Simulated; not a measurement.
A first try at a scan of ordered alloys across composition of V-Ru mixtures, using the program, Python API.

`alloy_v.py`:
```python
"""Mixing of V and Ru on the bcc lattice, after relaxing cells and atoms."""

from collections import Counter
import warnings

import dft as az
import numpy as np
from tabulate import tabulate


def bcc(A, a):
    return (
        az.Lattice.bcc(a)
        .space_group(229)
        .atom(A, (0, 0, 0))
        .primitive()
    )

A_FIRST, A_LAST = 3.03, 3.01


def compute(name, crystal):
    calc = (
        crystal.calculation()
        .functional("LDA")
        .scf(tolerance=1e-10, max_iterations=90)
        .basis(35)
        .kpoints(spacing=0.15)
        .occupations("gaussian", width=0.05)
        .spin("collinear")
        .band_table()
    )
    calc = calc.relax(force_tolerance=0.03, max_steps=30, cell=True)
    return calc.run()


def volume_per_atom(outcome):
    return abs(np.linalg.det(outcome.lattice.cell_ang)) / len(outcome.lattice.sites)


def counts(outcome):
    return Counter(site.symbol for site in outcome.lattice.sites)


def main() -> None:
    warnings.simplefilter("ignore", az.DeckWarning)

    # ordered cells: the first k mixed sites take the second element
    phases = {}
    for k in range(2 + 1):
        a = A_FIRST + (A_LAST - A_FIRST) * k / 2
        cell = bcc("V", a).conventional().resolved()
        sites = [site.position for site in cell.sites if site.symbol == "V"]
        for position in sites[:k]:
            cell = cell.substitution("Ru", at=position, replaces="V")
        phases[f"V{2 - k}Ru{k}"] = cell.resolved()
    moments = {"V": 1.5}
    phases = {name: cell.moments({e: v for e, v in moments.items() if e in cell.species()}) for name, cell in phases.items()}

    done = {name: compute(name, crystal) for name, crystal in phases.items()}

    # x is the share of the second element on the mixed sites; both end members stand on this same lattice
    x = {name: counts(o)["Ru"] / (counts(o)["V"] + counts(o)["Ru"]) for name, o in done.items()}
    first, last = min(x, key=x.get), max(x, key=x.get)
    energy = {name: o.report["energy_sigma0_ev"] / len(o.lattice.sites) for name, o in done.items()}
    volume = {name: volume_per_atom(o) for name, o in done.items()}
    rows = []
    for name in sorted(done, key=x.get):
        line = lambda table: (1 - x[name]) * table[first] + x[name] * table[last]
        rows.append((name, x[name], 1000 * (energy[name] - line(energy)), volume[name], 100 * (volume[name] / line(volume) - 1)))
    print(tabulate(rows, headers=["cell", "x(Ru)", "E_mix (meV/atom)", "V (A^3/atom)", "excess V (%)"], floatfmt=".4f", tablefmt="rst"))


if __name__ == "__main__":
    main()
```

```console
$ python alloy_v.py
Traceback (most recent call last):
  File "alloy_v.py", line 75, in <module>
    main()
    ~~~~^^
  File "alloy_v.py", line 60, in main
    done = {name: compute(name, crystal) for name, crystal in phases.items()}
                  ~~~~~~~^^^^^^^^^^^^^^^
  File "alloy_v.py", line 34, in compute
    return calc.run()
           ~~~~~~~~^^
  ...
dft.RefusalError: inconsistent input (basis.ecutwfc, kpoints): the smallest per-k basis holds n_pw = 8 plane waves (k-point 109, counted from 0 among those solved) but the deck needs at least 15 band(s) per channel, and no run solves more bands than the smallest per-k basis has plane waves; raise basis.ecutwfc until the smallest per-k basis, which caps the automatic band count, holds at least 15 plane waves
$ echo $?
1
```
(Library frames cut from the traceback.)

What is wrong, and how is it mended?

The change:

```diff
--- before
+++ after
@@ -26,3 +26,3 @@
         .scf(tolerance=1e-10, max_iterations=90)
-        .basis(35)
+        .basis(31 * az.Ry)
         .kpoints(spacing=0.15)
```

After the fix:

Running `python alloy_v.py` prints:
```text
RunWarning: the starting moments were not kept: the SCF closed with an absolute magnetisation of 3.4e-6 μB, where they sum to 3 μB in size (2 sites). That is at most 0.1 of that sum. Measured as dr2_m measures the in/out step, that magnetisation stands 3.0e-12 eV from none, at or under the dr2_threshold of 1.0e-10 eV: [...]
RunWarning: this spin-polarised run has no starting moment large enough to seed its density, so its SCF can try parallel moments of its own, which can die out, and starts no order whose moments cancel. Behind that start scf.lower_state_search: light tries no other order and makes no probe for moments, and off searches [...]
======  =======  ==================  ==============  ==============
cell      x(Ru)    E_mix (meV/atom)    V (A^3/atom)    excess V (%)
======  =======  ==================  ==============  ==============
V2Ru0    0.0000              0.0000         12.5249          0.0000
V1Ru1    0.5000           -544.8986         12.8099         -1.5103
V0Ru2    1.0000              0.0000         13.4878          0.0000
======  =======  ==================  ==============  ==============
```
(Warnings from the package without file and line, shortened, repeats left out.)

Reading the output:
- Total energies depend on the potentials; only differences at equal settings carry meaning.
- The SCF didn't keep the moments it started from (some shrank, vanished or turned); what is printed is the state reached.
- These are small ordered cells, with both end members on the same lattice, which need not be their own; they aren't random solutions. Magnetic phases start from parallel moments and may not end in their lowest magnetic state. Differences under about 40 meV an atom lie within the error of mesh and functional.
- The cells are prototypes set up for this calculation and needn't exist.
- The script silences the warnings on its input, which a real study should read.
- Timing: 2.1 min on 1 thread of Arm Neoverse V2 (shared host), peak memory 0.49 GiB.
